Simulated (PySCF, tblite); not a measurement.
# C2H5F3PSi+: dynamics, then NMR shifts on frames, part 2 of 2

tblite 0.8.0 and PySCF 2.14.0. Atoms count from 0.

## Step 5: Shielding tensors: 625 fs, PBE0/pcSseg-1

The job: settings as JSON, then the geometry in Å.

```
{"job": {"kind": "nmr", "xc": "PBE0", "basis": "pcSseg-1", "pop": false}, "charge": 1, "multiplicity": 1}
F      1.412500     0.929900     2.445400
C      0.649400     0.380800     1.610800
F     -0.585100     0.936600     1.487700
C      0.775900    -0.757100     0.894800
F      2.062500    -1.311800     0.909300
Si    -0.306100    -1.727700    -0.306800
P     -1.774100     0.090700    -0.581600
H     -0.997900    -2.923100     0.048400
H      0.660700    -1.537000    -1.298500
H     -2.807900     0.355100     0.257900
H     -2.406200    -0.240800    -1.734000
H     -1.397700     1.396600    -0.999900
```

Level: GIAO PBE0/pcSseg-1 NMR shielding, non-relativistic, gas phase.

The program printed:

```text
coarse grid: 11784 points
cycle   1  E = -1008.3720984947  dE =  1.254e+00  |g| = 7.588e-01  |ddm| = 3.172e+00
cycle   2  E = -1008.2177413546  dE =  1.544e-01  |g| = 1.243e+00  |ddm| = 1.538e+00
cycle   3  E = -1008.4785927204  dE = -2.609e-01  |g| = 1.380e-01  |ddm| = 1.030e+00
cycle   4  E = -1008.4814290382  dE = -2.836e-03  |g| = 6.635e-02  |ddm| = 1.589e-01
cycle   5  E = -1008.4820944917  dE = -6.655e-04  |g| = 1.680e-02  |ddm| = 5.681e-02
cycle   6  E = -1008.4821422382  dE = -4.775e-05  |g| = 5.990e-03  |ddm| = 1.710e-02
cycle   7  E = -1008.4821500599  dE = -7.822e-06  |g| = 1.817e-03  |ddm| = 5.391e-03
final grid: 107944 points
cycle   8  E = -1008.5400332480  dE = -2.721e-05  |g| = 7.366e-03  |ddm| = 2.009e-02
cycle   9  E = -1008.5400167561  dE =  1.649e-05  |g| = 1.215e-02  |ddm| = 1.397e-02
cycle  10  E = -1008.5400439928  dE = -2.724e-05  |g| = 8.371e-04  |ddm| = 8.001e-03
cycle  11  E = -1008.5400441111  dE = -1.183e-07  |g| = 3.363e-04  |ddm| = 9.776e-04
cycle  12  E = -1008.5400441320  dE = -2.095e-08  |g| = 1.362e-04  |ddm| = 3.796e-04
cycle  13  E = -1008.5400441358  dE = -3.844e-09  |g| = 1.918e-05  |ddm| = 1.300e-04
cycle  14  E = -1008.5400441359  dE = -6.207e-11  |g| = 1.031e-05  |ddm| = 2.432e-05
converged SCF energy = -1008.5400441359

GIAO shielding tensors (ppm)
atom      isotropic    diamagn.    paramagn.     s11        s22        s33       span
  0 F      240.007     467.448    -227.442    167.194    242.672    310.154    142.959
  1 C       11.252     252.577    -241.326    -75.347     52.103     56.998    132.345
  2 F      263.465     478.775    -215.310    223.990    254.490    311.915     87.925
  3 C       46.951     255.636    -208.685     -3.853     65.252     79.452     83.305
  4 F      339.481     468.451    -128.970    253.938    355.335    409.170    155.233
  5 Si     417.622     879.903    -462.281    347.418    417.255    488.194    140.776
  6 P      514.619     968.553    -453.934    466.711    512.982    564.164     97.453
  7 H       26.215      26.898      -0.683     22.655     23.360     32.630      9.975
  8 H       26.143      29.179      -3.035     22.408     24.750     31.273      8.865
  9 H       27.329      28.288      -0.960     22.651     23.928     35.407     12.756
 10 H       27.857      27.957      -0.100     22.764     24.096     36.711     13.947
 11 H       25.687      28.210      -2.523     21.057     23.053     32.950     11.892
```

Run time: 12 s. Hardware: 1 thread of Arm Neoverse V2, shared host; peak memory 0.81 GiB.

In short: δ C1 175.7, C3 140.0, F0 -69.1, F2 -92.5, H11 6.03, H8 5.57 ppm.

## Step 6: Nuclear shieldings: 800 fs, PBE0/pcSseg-1

The job: settings as JSON, then the geometry in Å.

```
{"job": {"kind": "nmr", "xc": "PBE0", "basis": "pcSseg-1", "pop": false}, "charge": 1, "multiplicity": 1}
F      1.646100     0.870000     2.152200
C      0.716200     0.542800     1.395600
F     -0.344600     1.336700     1.318900
C      0.714900    -0.555400     0.662800
F      1.802800    -1.356600     0.739300
Si    -0.525700    -1.269100    -0.566600
P     -2.065000     0.327600    -1.203000
H     -1.458300    -2.210100     0.091900
H      0.049700    -1.551600    -1.923900
H     -2.873000     0.495500    -0.026300
H     -3.076800    -0.178600    -1.990100
H     -1.874300     1.669500    -1.772300
```

Level: GIAO PBE0/pcSseg-1 NMR shielding, non-relativistic, gas phase.

The program printed:

```text
coarse grid: 11784 points
cycle   1  E = -1008.4100760807  dE =  1.263e+00  |g| = 7.278e-01  |ddm| = 3.155e+00
cycle   2  E = -1008.3065807173  dE =  1.035e-01  |g| = 1.103e+00  |ddm| = 1.345e+00
cycle   3  E = -1008.5054170605  dE = -1.988e-01  |g| = 1.217e-01  |ddm| = 8.751e-01
cycle   4  E = -1008.5076272598  dE = -2.210e-03  |g| = 5.401e-02  |ddm| = 1.365e-01
cycle   5  E = -1008.5080624345  dE = -4.352e-04  |g| = 1.369e-02  |ddm| = 4.640e-02
cycle   6  E = -1008.5080925726  dE = -3.014e-05  |g| = 4.575e-03  |ddm| = 1.349e-02
cycle   7  E = -1008.5080971203  dE = -4.548e-06  |g| = 1.336e-03  |ddm| = 4.315e-03
final grid: 107944 points
cycle   8  E = -1008.5675357909  dE = -2.912e-05  |g| = 6.423e-03  |ddm| = 1.839e-02
cycle   9  E = -1008.5675256774  dE =  1.011e-05  |g| = 9.971e-03  |ddm| = 1.176e-02
cycle  10  E = -1008.5675439894  dE = -1.831e-05  |g| = 6.993e-04  |ddm| = 6.604e-03
cycle  11  E = -1008.5675440742  dE = -8.481e-08  |g| = 2.593e-04  |ddm| = 8.302e-04
cycle  12  E = -1008.5675440857  dE = -1.149e-08  |g| = 1.101e-04  |ddm| = 2.863e-04
cycle  13  E = -1008.5675440881  dE = -2.385e-09  |g| = 1.600e-05  |ddm| = 1.013e-04
cycle  14  E = -1008.5675440882  dE = -5.207e-11  |g| = 5.634e-06  |ddm| = 1.969e-05
converged SCF energy = -1008.5675440882

GIAO shielding tensors (ppm)
atom      isotropic    diamagn.    paramagn.     s11        s22        s33       span
  0 F      247.075     467.237    -220.162    165.615    240.285    335.324    169.709
  1 C       15.435     252.045    -236.611    -73.817     58.211     61.910    135.727
  2 F      285.574     476.165    -190.591    258.547    266.565    331.611     73.064
  3 C       62.943     255.097    -192.154     16.063     84.734     88.032     71.969
  4 F      381.611     467.759     -86.149    311.692    395.838    437.302    125.610
  5 Si     413.529     878.942    -465.413    387.182    407.784    445.621     58.439
  6 P      494.472     968.032    -473.560    461.889    488.119    533.407     71.518
  7 H       25.505      26.586      -1.080     21.666     23.890     30.960      9.294
  8 H       25.241      26.479      -1.238     21.389     23.902     30.433      9.044
  9 H       25.655      27.419      -1.765     21.385     23.186     32.393     11.008
 10 H       26.895      26.113       0.782     22.457     23.091     35.139     12.683
 11 H       24.716      25.669      -0.953     20.303     21.668     32.177     11.874
```

Wall time 13 s (1 thread of Arm Neoverse V2, shared host); peak memory 0.81 GiB.

Key values: δ C1 171.5, C3 124.0, F0 -76.1, F2 -114.6, H11 7.00, H8 6.48 ppm.

## Step 7: Nuclear shieldings: 1000 fs, PBE0/pcSseg-1

The job: settings as JSON, then the geometry in Å.

```
{"job": {"kind": "nmr", "xc": "PBE0", "basis": "pcSseg-1", "pop": false}, "charge": 1, "multiplicity": 1}
F      1.049100     0.763000     2.632100
C      0.723000     0.424400     1.400100
F     -0.031700     1.352800     0.828900
C      0.917600    -0.729700     0.703900
F      1.441400    -1.837700     1.305500
Si    -0.073100    -1.192200    -0.891400
P     -2.054800    -0.120300    -0.085700
H     -0.425700    -2.618300    -1.015000
H      0.187500    -0.266700    -1.968700
H     -2.322200    -0.600200     1.195600
H     -2.946200    -0.936900    -0.767000
H     -2.773400     1.122400     0.032100
```

Method: GIAO PBE0/pcSseg-1 NMR shielding, non-relativistic, gas phase.

The program printed:

```text
coarse grid: 11784 points
cycle   1  E = -1008.3780342668  dE =  1.100e+00  |g| = 7.615e-01  |ddm| = 3.118e+00
cycle   2  E = -1008.2271007033  dE =  1.509e-01  |g| = 1.248e+00  |ddm| = 1.359e+00
cycle   3  E = -1008.4843731190  dE = -2.573e-01  |g| = 1.244e-01  |ddm| = 9.054e-01
cycle   4  E = -1008.4867042617  dE = -2.331e-03  |g| = 6.449e-02  |ddm| = 1.616e-01
cycle   5  E = -1008.4873875221  dE = -6.833e-04  |g| = 1.759e-02  |ddm| = 5.907e-02
cycle   6  E = -1008.4874404578  dE = -5.294e-05  |g| = 5.951e-03  |ddm| = 1.698e-02
cycle   7  E = -1008.4874484280  dE = -7.970e-06  |g| = 1.658e-03  |ddm| = 5.445e-03
final grid: 107944 points
cycle   8  E = -1008.5476355831  dE = -2.953e-05  |g| = 7.248e-03  |ddm| = 1.975e-02
cycle   9  E = -1008.5476186085  dE =  1.697e-05  |g| = 1.210e-02  |ddm| = 1.338e-02
cycle  10  E = -1008.5476461756  dE = -2.757e-05  |g| = 7.781e-04  |ddm| = 7.864e-03
cycle  11  E = -1008.5476462817  dE = -1.061e-07  |g| = 3.509e-04  |ddm| = 9.972e-04
cycle  12  E = -1008.5476463062  dE = -2.451e-08  |g| = 1.326e-04  |ddm| = 3.996e-04
cycle  13  E = -1008.5476463099  dE = -3.666e-09  |g| = 1.855e-05  |ddm| = 1.281e-04
cycle  14  E = -1008.5476463099  dE = -6.230e-11  |g| = 8.157e-06  |ddm| = 2.309e-05
converged SCF energy = -1008.5476463099

GIAO shielding tensors (ppm)
atom      isotropic    diamagn.    paramagn.     s11        s22        s33       span
  0 F      217.807     468.865    -251.058    130.466    237.554    285.400    154.934
  1 C       11.894     250.997    -239.103    -66.565     44.555     57.692    124.258
  2 F      245.084     477.068    -231.984    184.782    260.026    290.444    105.662
  3 C       44.874     257.122    -212.248      4.824     48.607     81.190     76.367
  4 F      345.743     467.517    -121.774    260.006    342.743    434.481    174.475
  5 Si     370.770     878.614    -507.844    333.042    359.911    419.357     86.316
  6 P      511.653     968.273    -456.620    441.896    531.697    561.366    119.470
  7 H       25.288      26.628      -1.339     22.033     23.213     30.619      8.585
  8 H       25.876      27.598      -1.722     22.909     23.401     31.318      8.409
  9 H       27.437      28.836      -1.398     23.069     24.459     34.784     11.715
 10 H       27.313      26.978       0.335     22.274     23.919     35.746     13.472
 11 H       24.985      25.847      -0.862     20.407     21.891     32.656     12.249
```

It took 13 s on 1 thread of Arm Neoverse V2, shared host; peak memory 0.81 GiB.

In short: δ C1 175.0, C3 142.1, F0 -46.9, F2 -74.1, H11 6.73, H7 6.43 ppm.

## Step 8: Side by side: NMR shifts

Shifts (ppm) of some atoms, chosen among heavy atoms and hydrogens apart, with basis size and wall time:

```tsv
frame	H9	H11	F0	F2	F4	Si5	P6	functions	time
250 fs	5.17	3.77	-25.8	-99.3	-214.8	-44.8	-195.5	158	17 s
425 fs	5.73	4.70	-61.2	-95.1	-204.9	-68.0	-199.1	158	12 s
625 fs	4.39	6.03	-69.1	-92.5	-168.5	-68.5	-196.2	158	12 s
800 fs	6.06	7.00	-76.1	-114.6	-210.7	-64.4	-176.1	158	13 s
1000 fs	4.28	6.73	-46.9	-74.1	-174.8	-21.6	-193.3	158	13 s
```

## Step 9: What came out

What follows sums up all 2 parts.

| quantity | value |
| --- | --- |
| thermostat | 400 K |
| mean temperature, second half | 389 K |
| mean potential energy above the minimum | 0.55 eV |
| ¹³C shifts against TMS (PBE0/pcSseg-1, 250 fs) | 179.5, 122.0 ppm |
| ¹H shifts against TMS (PBE0/pcSseg-1, 250 fs) | 6.25, 5.45, 5.17, 4.08, 3.77 ppm |
| ¹⁹F shifts against CFCl3 (PBE0/pcSseg-1, 250 fs) | -25.8, -99.3, -214.8 ppm |
| ²⁹Si shifts against TMS (PBE0/pcSseg-1, 250 fs) | -44.8 ppm |
| ³¹P shifts against H3PO4 (PBE0/pcSseg-1, 250 fs) | -195.5 ppm |
| range of the shift of F0 | -76.1 to -25.8 ppm |

In words: In the second half the potential energy averages 0.55 eV above the minimum; equipartition over 30 harmonic modes at 400 K would give 0.52 eV. With 12 atoms the temperature swings widely (246 to 614 K). Shifts at one fixed geometry are not the observed spectrum, which averages over the motion. In the first frame run (250 fs): Shielding is most anisotropic at F4 (span 218 ppm, paramagnetic term -80 ppm). By nearest atom (PBE0/pcSseg-1), the HOMO sits on C3 38 %; C1 26 % and the LUMO on Si5 35 %; P6 13 %. In ppm, F0 moves most: its shift spreads over 50.3 ppm, from -76.1 (800 fs) to -25.8 (250 fs).
